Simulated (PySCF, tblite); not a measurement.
# C7H8BCl: geometry, infrared bands and NMR shifts

Aim: predict the infrared bands and NMR shifts of C7H8BCl (`CC#CC1=C(BCl)CC1`).

Computed with tblite 0.8.0 and PySCF 2.14.0, with density-fitted response routines of our own, on a single molecule in the gas phase. Atoms are numbered from 0 throughout.

### Step 1. The molecule as given

17 atoms, charge 0, multiplicity 1; geometry from: force field or distance geometry start.

Bonds of the start (Å): C0–C1 1.48, C1–C2 1.20, C2–C3 1.45, C3–C4 1.31, C4–B5 1.56, B5–Cl6 1.84, C4–C7 1.46, C7–C8 1.50, C8–C3 1.49, C0–H9 1.11, C0–H10 1.09, C0–H11 1.12, B5–H12 1.19, C7–H13 1.12, C7–H14 1.11, C8–H15 1.09, C8–H16 1.11.

### Step 2. Relaxing the molecule with GFN2-xTB

Job settings and geometry (Å):

```
{"job": {"kind": "relax", "xc": "GFN2-xTB", "basis": "xTB"}, "charge": 0, "multiplicity": 1}
C      3.565100     0.608200     0.269100
C      2.125700     0.272900     0.229200
C      0.966800    -0.037800     0.213700
C     -0.437600    -0.411400     0.163300
C     -1.548000     0.266500    -0.024100
B     -1.926700     1.749200    -0.320100
Cl    -0.767700     2.707200    -1.387100
C     -2.352400    -0.947800     0.123500
C     -1.094600    -1.731600     0.350500
H      4.006400     0.418100     1.271100
H      3.647200     1.638200    -0.080100
H      4.145100    -0.033200    -0.439500
H     -2.720400     2.262500     0.409600
H     -3.003100    -0.987900     1.028800
H     -2.891700    -1.259500    -0.799000
H     -0.774500    -2.399200    -0.453200
H     -0.946800    -2.102300     1.382900
```

Command:

```console
> OMP_NUM_THREADS=1 python probes_run.py task.json out
```

One launch serves the whole session: the jobs run in the order shown.

The program printed:

```text
step      E/eV     max force
  0    -673.69657    4.653
  1    -673.93277    4.906
  2    -674.10259    3.561
  3    -674.24000    1.666
  4    -674.30445    0.537
  5    -674.33855    0.473
  6    -674.35162    0.346
  7    -674.36478    0.246
  8    -674.37016    0.235
  9    -674.37613    0.180
 10    -674.37985    0.137
 11    -674.38284    0.143
 12    -674.38549    0.147
 13    -674.38896    0.151
 14    -674.39310    0.172
 15    -674.39767    0.181
 16    -674.40250    0.168
 17    -674.40815    0.199
 18    -674.41526    0.247
 19    -674.42350    0.228
 20    -674.43166    0.217
 21    -674.43855    0.221
 22    -674.44438    0.192
 23    -674.45013    0.194
 24    -674.45556    0.224
 25    -674.46007    0.174
 26    -674.46246    0.234
 27    -674.46653    0.143
 28    -674.46990    0.139
 29    -674.47387    0.101
 30    -674.47595    0.110
 31    -674.47810    0.125
 32    -674.48050    0.109
 33    -674.48247    0.093
 34    -674.48361    0.078
 35    -674.48436    0.078
 36    -674.48491    0.058
 37    -674.48530    0.051
 38    -674.48560    0.046
 39    -674.48596    0.053
 40    -674.48648    0.071
 41    -674.48703    0.070
 42    -674.48751    0.049
 43    -674.48789    0.048
 44    -674.48830    0.067
 45    -674.48879    0.087
 46    -674.48930    0.074
 47    -674.48968    0.042
 48    -674.48995    0.036
 49    -674.49025    0.057
 50    -674.49061    0.073
 51    -674.49095    0.064
 52    -674.49118    0.041
 53    -674.49132    0.033
 54    -674.49147    0.040
 55    -674.49167    0.050
 56    -674.49191    0.043
 57    -674.49214    0.035
 58    -674.49233    0.038
 59    -674.49250    0.040
 60    -674.49266    0.044
 61    -674.49283    0.034
 62    -674.49297    0.028
 63    -674.49311    0.027
 64    -674.49327    0.042
 65    -674.49346    0.044
 66    -674.49365    0.033
 67    -674.49382    0.033
 68    -674.49394    0.030
 69    -674.49403    0.025
 70    -674.49412    0.022
 71    -674.49422    0.032
 72    -674.49435    0.038
 73    -674.49450    0.032
 74    -674.49466    0.029
 75    -674.49478    0.026
 76    -674.49485    0.018
 77    -674.49491    0.026
 78    -674.49497    0.031
 79    -674.49504    0.027
 80    -674.49509    0.015
 81    -674.49512    0.009
```

The steps of the relaxation: (not every step is listed)

| step | energy from step 0 (eV) | largest force (eV/Å) |
| --- | --- | --- |
| 0 | 0.0000 | 4.6528 |
| 1 | -0.2362 | 4.9061 |
| 2 | -0.4060 | 3.5609 |
| 3 | -0.5434 | 1.6663 |
| 4 | -0.6079 | 0.5369 |
| 5 | -0.6420 | 0.4734 |
| 6 | -0.6551 | 0.3456 |
| 7 | -0.6682 | 0.2463 |
| 8 | -0.6736 | 0.2347 |
| 14 | -0.6965 | 0.1717 |
| 20 | -0.7351 | 0.2171 |
| 26 | -0.7659 | 0.2341 |
| 32 | -0.7839 | 0.1088 |
| 38 | -0.7890 | 0.0465 |
| 44 | -0.7917 | 0.0671 |
| 50 | -0.7940 | 0.0731 |
| 56 | -0.7953 | 0.0430 |
| 62 | -0.7964 | 0.0283 |
| 68 | -0.7974 | 0.0302 |
| 74 | -0.7981 | 0.0289 |
| 76 | -0.7983 | 0.0181 |
| 77 | -0.7983 | 0.0260 |
| 78 | -0.7984 | 0.0308 |
| 79 | -0.7985 | 0.0266 |
| 80 | -0.7985 | 0.0146 |
| 81 | -0.7986 | 0.0094 |

Close pairs (by a distance rule), those that changed most:

| bond | before (Å) | after (Å) | change (Å) |
| --- | --- | --- | --- |
| B5–Cl6 | 1.844 | 1.711 | -0.133 |
| C2–C3 | 1.454 | 1.389 | -0.065 |
| C4–C7 | 1.464 | 1.518 | +0.054 |
| C3–C4 | 1.314 | 1.368 | +0.054 |
| C7–C8 | 1.499 | 1.546 | +0.046 |
| C4–B5 | 1.559 | 1.520 | -0.039 |
| C0–C1 | 1.478 | 1.441 | -0.038 |
| C0–H11 | 1.118 | 1.090 | -0.028 |

The end geometry stands in the next job.

### Step 3. Vibrational analysis with GFN2-xTB

Job settings and geometry (Å):

```
{"job": {"kind": "ir", "xc": "GFN2-xTB", "basis": "xTB"}, "charge": 0, "multiplicity": 1}
C      3.547034     0.600051     0.179340
C      2.154260     0.230959     0.182771
C      0.981952    -0.058224     0.179698
C     -0.364498    -0.401379     0.176999
C     -1.527534     0.294550    -0.012131
B     -1.853573     1.745967    -0.323069
Cl    -0.573922     2.871481    -0.478372
C     -2.372947    -0.951159     0.186032
C     -1.049540    -1.723075     0.390255
H      3.968493     0.473157     1.176930
H      3.654397     1.641900    -0.121206
H      4.099989    -0.031663    -0.516428
H     -2.952157     2.133349    -0.468596
H     -3.025701    -0.925170     1.057045
H     -2.953527    -1.252730    -0.684194
H     -0.829733    -2.476497    -0.365094
H     -0.909991    -2.159488     1.378496
```

The program printed:

```text
mode    cm-1     km/mol
  1     -26.4      0.03
  2      49.5      0.97
  3      63.8      0.82
  4     119.3      0.74
  5     129.2      0.17
  6     173.1      1.87
  7     262.2      2.51
  8     265.1      0.09
  9     309.0      2.46
 10     335.5      0.14
 11     447.3      0.87
 12     498.4      0.01
 13     544.6      0.78
 14     695.1     56.84
 15     704.8     12.77
 16     778.2     59.33
 17     784.3      0.20
 18     974.2      6.82
 19     989.4      2.80
 20    1008.9      8.27
 21    1011.4     30.20
 22    1020.8      3.47
 23    1027.7      1.26
 24    1031.5     69.40
 25    1080.8     67.14
 26    1126.1      0.04
 27    1200.3     51.74
 28    1207.5      0.82
 29    1248.0     10.97
 30    1345.0     92.86
 31    1387.5     19.20
 32    1439.5      1.01
 33    1444.2      9.31
 34    1445.4      6.42
 35    1460.6      7.10
 36    1595.7    178.42
 37    2332.4    197.35
 38    2602.8    134.71
 39    2981.6      0.09
 40    2995.1     14.72
 41    3000.5     51.25
 42    3000.7     20.60
 43    3002.1     43.40
 44    3008.1     60.61
 45    3010.3     14.22
```

The strongest bands and the atoms that carry them (share of the mass-weighted mode):

| cm⁻¹ | km/mol | atoms |
| --- | --- | --- |
| 778 | 59.3 | B5 50 %, H12 18 %, Cl6 12 % |
| 1032 | 69.4 | C7 20 %, H12 19 %, B5 11 % |
| 1081 | 67.1 | C8 20 %, C3 18 %, H12 11 %, C0 10 % |
| 1345 | 92.9 | C3 29 %, C4 26 % |
| 1596 | 178.4 | C3 53 %, C4 38 % |
| 2332 | 197.3 | C1 50 %, C2 48 % |
| 2603 | 134.7 | H12 92 % |
| 3008 | 60.6 | H14 49 %, H13 44 % |

### Step 4. Shielding tensors: PBE0/pcSseg-1

Settings changed since step 3:

```diff
@@ -1,2 +1,2 @@
-{"job": {"kind": "ir", "xc": "GFN2-xTB", "basis": "xTB"}, "charge": 0, "multiplicity": 1}
+{"job": {"kind": "nmr", "xc": "PBE0", "basis": "pcSseg-1"}, "charge": 0, "multiplicity": 1}
 C      3.547034     0.600051     0.179340
```

Level: GIAO PBE0/pcSseg-1 NMR shielding, non-relativistic, gas phase.

The program printed:

```text
coarse grid: 15272 points
cycle   1  E = -755.8740684787  dE =  1.395e+00  |g| = 3.964e-01  |ddm| = 4.278e+00
cycle   2  E = -755.8772548170  dE = -3.186e-03  |g| = 3.979e-01  |ddm| = 9.881e-01
cycle   3  E = -755.9143752280  dE = -3.712e-02  |g| = 1.192e-01  |ddm| = 4.984e-01
cycle   4  E = -755.9175382576  dE = -3.163e-03  |g| = 5.133e-02  |ddm| = 1.738e-01
cycle   5  E = -755.9182055607  dE = -6.673e-04  |g| = 1.539e-02  |ddm| = 6.079e-02
cycle   6  E = -755.9182535429  dE = -4.798e-05  |g| = 6.156e-03  |ddm| = 1.940e-02
cycle   7  E = -755.9182629346  dE = -9.392e-06  |g| = 1.806e-03  |ddm| = 8.296e-03
final grid: 144392 points
cycle   8  E = -755.9708635185  dE = -4.030e-05  |g| = 8.720e-03  |ddm| = 8.529e-02
cycle   9  E = -755.9708487737  dE =  1.474e-05  |g| = 1.143e-02  |ddm| = 2.232e-02
cycle  10  E = -755.9708812082  dE = -3.243e-05  |g| = 2.800e-03  |ddm| = 1.319e-02
cycle  11  E = -755.9708830618  dE = -1.854e-06  |g| = 6.363e-04  |ddm| = 2.929e-03
cycle  12  E = -755.9708831502  dE = -8.844e-08  |g| = 1.770e-04  |ddm| = 6.977e-04
cycle  13  E = -755.9708831567  dE = -6.486e-09  |g| = 7.727e-05  |ddm| = 2.367e-04
cycle  14  E = -755.9708831582  dE = -1.517e-09  |g| = 1.869e-05  |ddm| = 1.053e-04
cycle  15  E = -755.9708831583  dE = -1.050e-10  |g| = 3.175e-06  |ddm| = 2.767e-05
converged SCF energy = -755.9708831583

GIAO shielding tensors (ppm)
atom      isotropic    diamagn.    paramagn.     s11        s22        s33       span
  0 C      179.989     256.339     -76.350    172.586    174.057    193.325     20.738
  1 C       69.793     269.464    -199.671     16.733     20.025    172.620    155.887
  2 C      101.853     244.097    -142.244     14.168     14.992    276.399    262.232
  3 C       23.504     258.691    -235.187    -80.712      3.181    148.043    228.755
  4 C       19.667     254.843    -235.176   -116.063     27.007    148.059    264.122
  5 B       48.525     192.633    -144.109     10.317     26.352    108.906     98.590
  6 Cl     706.093    1149.605    -443.511    365.565    643.440   1109.275    743.710
  7 C      155.921     257.224    -101.304    143.437    161.678    162.647     19.209
  8 C      149.902     251.324    -101.421    135.723    150.679    163.305     27.583
  9 H       29.331      28.800       0.531     24.494     27.394     36.105     11.610
 10 H       29.263      30.381      -1.118     23.939     28.315     35.536     11.597
 11 H       29.342      29.085       0.257     24.411     27.439     36.176     11.765
 12 H       25.720      28.729      -3.009     23.904     24.584     28.673      4.770
 13 H       28.984      30.128      -1.144     25.947     27.082     33.922      7.975
 14 H       28.991      30.283      -1.292     25.960     27.061     33.952      7.991
 15 H       28.988      30.152      -1.164     25.866     27.608     33.489      7.623
 16 H       28.993      30.003      -1.010     25.824     27.614     33.541      7.716
```

Run time: 1.9 min. Hardware: 1 thread of Intel Xeon at 2.50GHz, shared host; peak memory 0.88 GiB.

The references, computed at this level on geometries of the same kind, shield at (ppm): 1H TMS 31.72, 13C TMS 186.9, 11B BF3·OEt2 100.1, 35Cl HCl 950. Their shielding less the atom's gives the shift. The references are single molecules in the gas phase. Atoms listed in one row are averaged.

| atoms | environment | σ (ppm) | δ (ppm) | δ scaled to CDCl3 |
| --- | --- | --- | --- | --- |
| C4 | fully substituted alkene carbon | 19.7 | 167.3 | 161.3 |
| C3 | fully substituted alkene carbon | 23.5 | 163.4 | 157.6 |
| C1 | alkyne carbon | 69.8 | 117.1 | 112.4 |
| C2 | alkyne carbon | 101.9 | 85.1 | 81.1 |
| C8 | allylic sp3 CH2 | 149.9 | 37.0 | 34.2 |
| C7 | allylic sp3 CH2 | 155.9 | 31.0 | 28.3 |
| C0 | propargylic methyl carbon | 180.0 | 6.9 | 4.9 |
| H12 | hydrogen on a boron bonded to C, Cl | 25.72 | 6.00 | – |
| H13, H14 | hydrogen on an allylic sp3 CH2 | 28.99 | 2.73 | 2.68 |
| H15, H16 | hydrogen on an allylic sp3 CH2 | 28.99 | 2.73 | 2.68 |
| H9, H10, H11 | hydrogen on a propargylic methyl carbon | 29.31 | 2.40 | 2.37 |
| B5 | boron bonded to C, Cl, H | 48.5 | 51.5 | – |
| Cl6 | chlorine bonded to B | 706 | 244 | – |

The scaled column applies a straight-line fit of computed shieldings to shifts measured in CDCl3, with any fitted terms for Cl, Br or S neighbours (root-mean-square error 0.16 ppm for H, 1.9 ppm for C).

Charges from the same density, by scheme (e):

| atoms | Mulliken | IAO | Hirshfeld | ESP fit |
| --- | --- | --- | --- | --- |
| C0 | -0.21 | -0.44 | -0.09 | -0.65 |
| C1 | -0.38 | 0.00 | -0.02 | 0.42 |
| C2 | 0.34 | -0.08 | -0.07 | -0.65 |
| C3 | -0.27 | 0.05 | 0.03 | 0.42 |
| C4 | -0.32 | -0.14 | -0.08 | -0.04 |
| B5 | 0.31 | 0.03 | 0.11 | 0.14 |
| Cl6 | -0.20 | -0.04 | -0.06 | -0.15 |
| C7 | -0.16 | -0.26 | -0.07 | -0.30 |
| C8 | -0.13 | -0.26 | -0.07 | -0.19 |

Mayer bond orders: C0–C1 1.28, C1–C2 2.15, C2–C3 0.97, C3–C4 1.57, C4–B5 1.10, B5–Cl6 1.14, C4–C7 1.06, C7–C8 1.07, C8–C3 1.08.

Ring of atoms C3, C4, C7, C8: NICS(0) 2.0, NICS(1) -2.4, NICS(1)zz 0.6 ppm (means of both faces).

### Step 5. What came out

```
                                                              quantity                                           value
                             strongest single infrared mode (GFN2-xTB)                           2332 cm⁻¹, 197 km/mol
                                          zero-point energy (GFN2-xTB)                                   78.8 kcal/mol
                                13C shifts against TMS (PBE0/pcSseg-1)  167.3, 163.4, 117.1, 85.1, 37.0, 31.0, 6.9 ppm
1H shifts against TMS (PBE0/pcSseg-1, means over atoms taken as alike)                      6.00, 2.73, 2.73, 2.40 ppm
                           11B shifts against BF3·OEt2 (PBE0/pcSseg-1)                                        51.5 ppm
                               35Cl shifts against HCl (PBE0/pcSseg-1)                                         244 ppm
```

In words: Relaxing lowered the energy by 0.799 eV in 81 steps; the close pair that moved most is B5–Cl6, from 1.844 to 1.711 Å. The lowest mode is imaginary (26i cm⁻¹), so the xTB geometry is not a minimum. The strongest single mode, at 2332 cm⁻¹, moves mainly C1 and C2. Unscaled tight-binding wavenumbers are off by several per cent, some by more. Its intensities can rank the bands wrongly. At PBE0/pcSseg-1: The widest tensor belongs to Cl6: span 744 ppm, with a paramagnetic part of -444 ppm.
